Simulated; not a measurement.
# C2H2FI (SMILES F/C=C\I): RPA@PBE0/def2-SVP (core potential)

Aim: the vertical singlet–triplet gap of C2H2FI at RPA@PBE0/def2-SVP (core potential), from 2 runs. 

The results are computed with an electronic-structure code.

76 further runs of the same task are left out: 1 that didn't finish, 75 set aside as unsound or not needed. Runs told in other sessions of the task aren't counted.

### 1 The structure to begin with

C2H2FI: 6 atoms, total charge 0, spin state singlet. SMILES: `F/C=C\I`. Geometry: relaxed at PBE0-D4/def2-TZVP.

Bond lengths: F1–C2 1.327 Å, C2–C3 1.319 Å, C3–I4 2.062 Å, C2–H5 1.085 Å, C3–H6 1.080 Å. Angles: F1–C2–C3 123.6°, C2–C3–I4 123.8°, F1–C2–H5 113.0°, C3–C2–H5 123.4°, C2–C3–H6 120.1°, I4–C3–H6 116.1°.

### 2 A single-point energy at RPA@PBE0/def2-SVP (core potential)

Input file input.yaml:

```yaml
crystal:
  periodic: [false, false, false]
  atoms:
    - {symbol: F, position_ang: [0.570800, -0.814500, -1.406100]}
    - {symbol: C, position_ang: [0.653000, -0.030300, -0.338500]}
    - {symbol: C, position_ang: [-0.359500, 0.204900, 0.473800]}
    - {symbol: I, position_ang: [-2.240600, -0.602600, 0.226400]}
    - {symbol: H, position_ang: [1.640500, 0.397900, -0.202700]}
    - {symbol: H, position_ang: [-0.229200, 0.853400, 1.327300]}
basis:
  gaussian:
    orbitals: def2-SVP
accuracy: high
hamiltonian:
  xc: pbe0
correlation:
  method: rpa
  frozen_orbitals: {C: 1, F: 1, H: 0, I: 4}
```

Run with:

```sh
$ dft run input.yaml --threads 1 --pin off --max-ram 2610MiB --events-out events.jsonl --progress --plain --runs-dir runs
```

Standard output:

```text
Warning: RAYON_NUM_THREADS=1 ignored (pool sized by the plan → 1); use --threads N
Functional definition: PBE0
  name "PBE0"
  parameter a = 0.25
  parameter kappa = 0.804
  parameter beta = 0.06672455060314922
  exchange = (1 - a)*pbe_x(kappa = kappa, mu = beta*pi^2/3) + a*exact_x
  correlation = pbe_c(beta = beta)
1846 factors; integrals over basis functions are off by at most 3.6e-9 eV
mean field evaluation 1: about -12911.8635 eV, gradient 3.3e1 eV
mean field evaluation 2: about -12912.0548 eV, gradient 3.3e1 eV
mean field evaluation 4: about -12914.5922 eV, gradient 7.8e0 eV
mean field evaluation 8: about -12914.7366 eV, gradient 6.0e-1 eV
mean field evaluation 16: about -12914.7375 eV, gradient 5.2e-5 eV
mean field -12914.73754680 eV, -474.6078509213 hartree, gradient 3.0e-8 eV, S^2 0.000000; 0 other end points of the search recorded, 0 dependent functions left out
7 core orbitals not correlated: weight in the atoms' cores, before any rotation towards them, 1.000 or more for the frozen orbitals, at most 0.000 for the correlated occupied ones
reference -12865.25242487 eV, -472.7893062326 hartree; 17, 17 occupied and 54, 54 virtual orbitals, 1846 factors
Total energy: -12886.69444835 eV, -473.5772860618 hartree
```

Run time: 10 s. Hardware: 1 thread of Arm Neoverse V2, shared host; peak memory 0.34 GiB.

### 3 The triplet

Input file in.yaml:

```yaml
crystal:
  periodic: [false, false, false]
  atoms:
    - symbol: F
      position_ang: [0.570800, -0.814500, -1.406100]
    - symbol: C
      position_ang: [0.653000, -0.030300, -0.338500]
    - symbol: C
      position_ang: [-0.359500, 0.204900, 0.473800]
    - symbol: I
      position_ang: [-2.240600, -0.602600, 0.226400]
    - symbol: H
      position_ang: [1.640500, 0.397900, -0.202700]
    - symbol: H
      position_ang: [-0.229200, 0.853400, 1.327300]
basis:
  gaussian: {orbitals: def2-SVP}
accuracy: high
correlation: {method: rpa, frozen_orbitals: {C: 1, F: 1, H: 0, I: 4}}
hamiltonian: {xc: {name: PBE0}}
magnetization: {spin_polarized: true, initial_magnetization: 2}
```

Run with:

```sh
$ dft run in.yaml --threads 1 --pin off --max-ram 2610MiB --events-out events.jsonl --progress --plain --runs-dir runs
```

Standard output:

```text
Warning: RAYON_NUM_THREADS=1 ignored (pool sized by the plan → 1); use --threads N
Functional definition: PBE0
  name "PBE0"
  parameter a = 0.25
  parameter kappa = 0.804
  parameter beta = 0.06672455060314922
  exchange = (1 - a)*pbe_x(kappa = kappa, mu = beta*pi^2/3) + a*exact_x
  correlation = pbe_c(beta = beta)
1846 factors; integrals over basis functions are off by at most 3.6e-9 eV
mean field evaluation 1: about -12901.2211 eV, gradient 3.8e1 eV
mean field evaluation 2: about -12901.4372 eV, gradient 3.7e1 eV
mean field evaluation 4: about -12910.0963 eV, gradient 7.6e0 eV
mean field evaluation 8: about -12910.4781 eV, gradient 1.2e0 eV
mean field evaluation 16: about -12910.4986 eV, gradient 2.3e-3 eV
mean field evaluation 32: about -12910.4986 eV, gradient 6.4e-7 eV
mean field evaluation 64: about -12904.6682 eV, gradient 2.2e1 eV
mean field evaluation 96: about -12910.3859 eV, gradient 4.2e-1 eV
mean field -12910.49861856 eV, -474.4520731819 hartree, gradient 5.2e-8 eV, S^2 2.008933; 4 other end points of the search recorded, 0 dependent functions left out
7 core orbitals not correlated: weight in the atoms' cores, before any rotation towards them, 1.000 or more for the frozen orbitals, at most 0.000 for the correlated occupied ones
reference -12861.48366966 eV, -472.6508070333 hartree; 18, 16 occupied and 53, 55 virtual orbitals, 1846 factors
Total energy: -12882.22485140 eV, -473.4130314033 hartree
```

Wall time 33 s (1 thread of Arm Neoverse V2, shared host); peak memory 0.51 GiB.

### 4 Results

Level: RPA@PBE0/def2-SVP (core potential), 7 core orbitals frozen.

| quantity | value |
| --- | --- |
| singlet: total energy | -473.57729 Eh |
| singlet: RPA correlation energy (valence) | -788.0 mEh |
| triplet: total energy | -473.41303 Eh |
| triplet: RPA correlation energy (valence) | -762.2 mEh |
| triplet: ⟨S²⟩ of the reference determinant | 2.009 |
| vertical energy of the triplet above the singlet | 4.470 eV |

**Reading.** At this shape the triplet lies 4.47 eV (103 kcal/mol) above the singlet.
